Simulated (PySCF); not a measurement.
# C3H10SeSi: a tour of settings, part 2 of 2

PySCF 2.14.0. Atoms count from 0. The steps go on from the part before.

## (6) Indirect couplings: X3LYP/def2-SVPD

The job: settings as JSON, then the geometry in Å.

```
{"job": {"kind": "j", "xc": "X3LYP", "basis": "def2-SVPD"}, "charge": 0, "multiplicity": 1}
C     -2.670505    -0.535625     0.000789
C     -1.586950     0.425467    -0.463529
Si     0.157489    -0.229702    -0.119175
Se     1.602154     1.348521    -0.913124
C      3.252350     0.429870    -0.412367
H     -2.594165    -0.714271     1.070868
H     -3.660292    -0.132808    -0.207849
H     -2.579167    -1.492919    -0.507136
H     -1.718541     1.388873     0.033284
H     -1.700639     0.611957    -1.533398
H      0.428510    -1.495426    -0.810575
H      0.415022    -0.414764     1.313689
H      3.293296    -0.532495    -0.914820
H      4.083378     1.053243    -0.729953
H      3.273644     0.298068     0.665730
```

With the program's defaults for keys left out, this is: X3LYP/def2-SVPD indirect spin-spin coupling, non-relativistic, gas phase.

Output:

```text
coarse grid: 54008 points
cycle   1  E = -2810.7429569267  dE = -7.820e-01  |g| = 4.039e-01  |ddm| = 4.952e+00
cycle   2  E = -2810.7290193637  dE =  1.394e-02  |g| = 4.561e-01  |ddm| = 1.179e+00
cycle   3  E = -2810.7860180995  dE = -5.700e-02  |g| = 5.213e-02  |ddm| = 5.836e-01
cycle   4  E = -2810.7866844139  dE = -6.663e-04  |g| = 1.065e-02  |ddm| = 8.810e-02
cycle   5  E = -2810.7867157607  dE = -3.135e-05  |g| = 6.465e-03  |ddm| = 3.143e-02
cycle   6  E = -2810.7867248676  dE = -9.107e-06  |g| = 1.026e-03  |ddm| = 1.014e-02
final grid: 112344 points
cycle   7  E = -2810.7866647316  dE =  1.027e-07  |g| = 1.296e-03  |ddm| = 6.087e-03
cycle   8  E = -2810.7866642891  dE =  4.425e-07  |g| = 1.828e-03  |ddm| = 3.664e-03
cycle   9  E = -2810.7866651264  dE = -8.374e-07  |g| = 1.121e-04  |ddm| = 2.161e-03
cycle  10  E = -2810.7866651307  dE = -4.226e-09  |g| = 1.587e-05  |ddm| = 2.107e-04
cycle  11  E = -2810.7866651307  dE = -8.549e-11  |g| = 3.175e-06  |ddm| = 3.443e-05
converged SCF energy = -2810.7866651307

Indirect spin-spin couplings (Hz)
  i      j    bonds     total        FC       PSO       DSO        SD
  0 C    1 C    1     74.535    74.323     0.023     0.189         -
  0 C    2 Si   2      2.415     2.248     0.113    -0.018     0.071
  0 C    4 C    4      0.411     0.456     0.013    -0.058         -
  0 C    5 H    1    162.831   161.099     1.069     0.663         -
  0 C    6 H    1    168.592   166.910     1.057     0.626         -
  0 C    7 H    1    162.847   161.115     1.068     0.663         -
  0 C    8 H    2     -6.821    -6.937     0.264    -0.147         -
  0 C    9 H    2     -6.822    -6.938     0.263    -0.147         -
  0 C   10 H    3      1.221     1.205     0.022    -0.006         -
  0 C   11 H    3      1.117     1.105     0.023    -0.011         -
  0 C   13 H    5      0.300     0.440     0.115    -0.256         -
  1 C    2 Si   1    -69.250   -69.430     1.546    -0.124    -1.242
  1 C    4 C    3      5.305     5.449    -0.052    -0.093         -
  1 C    5 H    2     -5.353    -5.492     0.266    -0.127         -
  1 C    6 H    2     -5.240    -5.356     0.287    -0.171         -
  1 C    7 H    2     -5.388    -5.527     0.266    -0.126         -
  1 C    8 H    1    163.499   161.317     1.233     0.949         -
  1 C    9 H    1    163.400   161.216     1.234     0.950         -
  1 C   10 H    2      6.262     6.441    -0.034    -0.145         -
  1 C   11 H    2      6.212     6.392    -0.035    -0.145         -
  1 C   12 H    4     -0.401    -0.188     0.035    -0.249         -
  1 C   13 H    4      1.900     2.158     0.117    -0.376         -
  1 C   14 H    4     -0.397    -0.186     0.035    -0.247         -
  2 Si   4 C    2      2.221     1.977     0.192     0.006     0.046
  2 Si   5 H    3     -3.182    -3.147     0.023    -0.085     0.027
  2 Si   6 H    3    -16.749   -16.649    -0.263     0.225    -0.062
  2 Si   7 H    3     -3.154    -3.119     0.022    -0.084     0.027
  2 Si   8 H    2      6.360     6.388     0.124    -0.019    -0.134
  2 Si   9 H    2      6.396     6.426     0.123    -0.020    -0.134
  2 Si  10 H    1   -175.986  -176.429     0.931    -0.440    -0.047
  2 Si  11 H    1   -175.766  -176.208     0.929    -0.440    -0.047
  2 Si  12 H    3     -1.674    -1.758     0.115    -0.084     0.053
  2 Si  13 H    3     -7.965    -8.197    -0.137     0.377    -0.007
  2 Si  14 H    3     -1.612    -1.698     0.113    -0.080     0.053
  4 C    5 H    5     -0.164    -0.049     0.056    -0.172         -
  4 C    6 H    5      0.217     0.351     0.109    -0.243         -
  4 C    7 H    5     -0.164    -0.047     0.056    -0.173         -
  4 C    8 H    4     -0.572    -0.280     0.073    -0.365         -
  4 C    9 H    4     -0.572    -0.276     0.074    -0.370         -
  4 C   10 H    3      1.822     1.759    -0.015     0.078         -
  4 C   11 H    3      1.972     1.903    -0.017     0.086         -
  4 C   12 H    1    183.404   181.728     0.677     0.999         -
  4 C   13 H    1    185.955   184.279     0.701     0.975         -
  4 C   14 H    1    183.466   181.791     0.676     0.999         -
  5 H    6 H    2    -12.701   -12.322     2.233    -2.613         -
  5 H    7 H    2    -12.298   -12.012     2.198    -2.483         -
  5 H    8 H    3      2.921     2.743     0.526    -0.348         -
  5 H    9 H    3     11.823    12.415     2.090    -2.683         -
  5 H   10 H    4     -0.221    -0.075     0.252    -0.398         -
  5 H   11 H    4      0.612     0.040    -0.516     1.087         -
  5 H   12 H    6     -0.315     0.002     0.211    -0.528         -
  5 H   13 H    6     -0.451     0.021     0.405    -0.877         -
  5 H   14 H    6     -0.168     0.035     0.061    -0.264         -
  6 H    7 H    2    -12.715   -12.337     2.231    -2.610         -
  6 H    8 H    3      3.916     3.777     0.465    -0.326         -
  6 H    9 H    3      3.885     3.748     0.469    -0.331         -
  6 H   10 H    4     -0.577    -0.288     0.797    -1.086         -
  6 H   11 H    4     -0.580    -0.289     0.793    -1.084         -
  6 H   12 H    6     -0.337     0.016     0.396    -0.749         -
  6 H   14 H    6     -0.339     0.014     0.394    -0.747         -
  7 H    8 H    3     11.791    12.384     2.091    -2.684         -
  7 H    9 H    3      2.960     2.777     0.520    -0.336         -
  7 H   10 H    4      0.624     0.042    -0.524     1.106         -
  7 H   11 H    4     -0.238    -0.072     0.267    -0.433         -
  7 H   12 H    6     -0.168     0.035     0.061    -0.264         -
  7 H   13 H    6     -0.452     0.021     0.404    -0.877         -
  7 H   14 H    6     -0.321     0.002     0.218    -0.542         -
  8 H    9 H    2    -13.237   -13.575     1.969    -1.631         -
  8 H   10 H    3      5.592     6.827     0.962    -2.196         -
  8 H   11 H    3      0.647     0.668     0.141    -0.163         -
  8 H   12 H    5     -0.749     0.071     0.441    -1.261         -
  8 H   13 H    5     -0.977    -0.107     0.466    -1.336         -
  8 H   14 H    5     -0.521     0.030     0.198    -0.749         -
  9 H   10 H    3      0.545     0.582     0.154    -0.190         -
  9 H   11 H    3      5.621     6.854     0.960    -2.194         -
  9 H   12 H    5     -0.545     0.025     0.210    -0.780         -
  9 H   13 H    5     -0.984    -0.107     0.465    -1.343         -
  9 H   14 H    5     -0.757     0.068     0.442    -1.267         -
 10 H   11 H    2     13.341    14.377     0.385    -1.422         -
 10 H   12 H    4      1.206     0.316    -0.666     1.556         -
 10 H   13 H    4     -0.665    -0.161     0.671    -1.175         -
 11 H   12 H    4      0.185     0.140     0.082    -0.037         -
 11 H   13 H    4     -0.659    -0.160     0.677    -1.176         -
 11 H   14 H    4      1.199     0.299    -0.669     1.569         -
 12 H   13 H    2    -10.911   -11.293     2.348    -1.966         -
 12 H   14 H    2     -8.785    -9.196     2.329    -1.918         -
 13 H   14 H    2    -10.890   -11.271     2.350    -1.969         -
```

Run time: 42 s. Hardware: 1 thread of Arm Neoverse V1, shared host; peak memory 0.9 GiB.

This basis has no tight s functions, so the Fermi-contact terms are rough.

A choice of the couplings up to four bonds, sorted by the number of bonds, with means over like pairs; isotopes 13C, 1H, 29Si:

```tsv
pair	bonds	J (Hz)	Fermi contact (Hz)	dihedral (°)
C4–H12	1	184.3	182.6	–
Si2–H10	1	-175.9	-176.3	–
C0–H5	1	164.8	163.0	–
C1–H8	1	163.4	161.3	–
C0–C1	1	74.5	74.3	–
C1–Si2	1	-69.2	-69.4	–
H10–H11	2	13.3	14.4	–
H8–H9	2	-13.2	-13.6	–
H5–H6	2	-12.6	-12.2	–
H12–H13	2	-10.2	-10.6	–
C0–H8	2	-6.8	-6.9	–
Si2–H8	2	6.4	6.4	–
C1–H10	2	6.2	6.4	–
C1–H5	2	-5.3	-5.5	–
C0–Si2	2	2.4	2.2	–
Si2–H5	3	-7.7	-7.6	–
H5–H8	3	6.2	6.3	–
H8–H10	3	5.6	6.8	-177
C1–C4	3	5.3	5.4	179
Si2–H12	3	-3.8	-3.9	–
C4–H10	3	1.9	1.8	-59
C0–H10	3	1.2	1.2	61
```

Means hide unlike values in this fixed geometry: Si2–H5 from -16.7 to -3.2 Hz; H5–H8 from 2.9 to 11.8 Hz; Si2–H12 from -8.0 to -1.6 Hz. They hold only if the pairs exchange fast.

The spin-dipole term was solved for some atoms only; pairs without it lack that part.

The response was solved for the nuclei of C, H, Si alone, so couplings that need other nuclei can be missing.

Shifts (PBE0/pcSseg-1, unscaled) and these couplings together give the proton spectrum at 300 MHz below.

1H NMR δ 4.79 (t, J = 2.3 Hz, 2H), 1.89 (s, 3H), 1.21 (t, J = 6.2 Hz, 3H), 1.07 (qt, J = 6.2, 2.3 Hz, 2H). The letters are first-order; like nuclei with unlike couplings give more lines.

## (7) Comparing the runs: electronic excitations

Excitations and ground-state properties, with basis size and wall time:

```tsv
run	lowest singlet (eV)	brightest (eV)	f	gap (eV)	α (Å³)	μ (D)	functions	time
PBE0/def2-SVPD	4.76	6.60	0.044	6.15	14.05	1.13	205	33 s
PBE0/pcseg-1	4.96	8.00	0.253	6.39	12.05	1.24	137	17 s
```

## (8) What came out

The summary covers parts 1 to 2.

| quantity | value |
| --- | --- |
| 13C shifts against TMS (PBE0/pcSseg-1) | 11.3, 9.1, 7.6 ppm |
| 1H shifts against TMS (PBE0/pcSseg-1, means over atoms taken as alike) | 4.79, 1.89, 1.21, 1.07 ppm |
| 29Si shifts against TMS (PBE0/pcSseg-1) | -18.4 ppm |
| 77Se shifts against Me2Se (PBE0/pcSseg-1) | -365 ppm |
| potential on the surface of density 0.002 e/bohr³, 1st and 99th percentile | -1.03 V and 0.85 V |
| lowest singlet (PBE0/def2-SVPD) | 4.76 eV (261 nm), f = 0.002 |
| brightest single state of those computed | state 6, 6.60 eV, f = 0.044 |
| lowest triplet | 4.39 eV |
| largest coupling of the table (X3LYP/def2-SVPD) | 1J(C,H) C4–H12, 184.3 Hz (mean over like pairs) |
| range of the lowest singlet | 4.76 to 4.96 eV |
| property runs in this session | 5, of which 0 failed and 1 gave unsound results |

In words: Single values in the summary come from the first sound run of each kind (PBE0/pcSseg-1; PBE0/def2-SVPD; X3LYP/def2-SVPD), which need not be the best level. At PBE0/pcSseg-1: The largest span, 773 ppm, is at Se3, where the paramagnetic term is -880 ppm. The first singlet state (HOMO→LUMO 0.96) lies at 4.76 eV and is weak; of the 6 states computed, the strongest absorption comes from state 6 at 6.60 eV (the last computed, so partners may be missing). The lowest triplet lies 0.37 eV below the lowest singlet (triplets in Tamm-Dancoff, singlets in full TDDFT). At PBE0/def2-SVPD, states above −ε(HOMO) (6.32 eV) lie where TDDFT describes them poorly and they hang on the basis; the brightest is among them. In the run at X3LYP/def2-SVPD, the largest coupling of the table is C4–H12 (mean over like pairs), 184.3 Hz, of which the Fermi-contact term gives 182.6 Hz. Couplings across rotatable bonds belong to this one conformer; where others are populated, the observed values are averages, and the simulated multiplets take (2 J gauche + J anti)/3 across rotating chain bonds. The lowest singlet runs from 4.76 eV (PBE0/def2-SVPD) to 4.96 eV (PBE0/pcseg-1), while the orbital gap spans 6.15 to 6.39 eV. Some runs use the Tamm-Dancoff approximation and others full TDDFT, which shifts states apart from functional and basis. The lowest state need not be the same one in every run. The runs solved for a few states only, so the brightest column depends on that window. Spin-orbit coupling is left out, which matters for shieldings and couplings at and beside the heavy atoms. Couplings from bases without tight functions are rough.
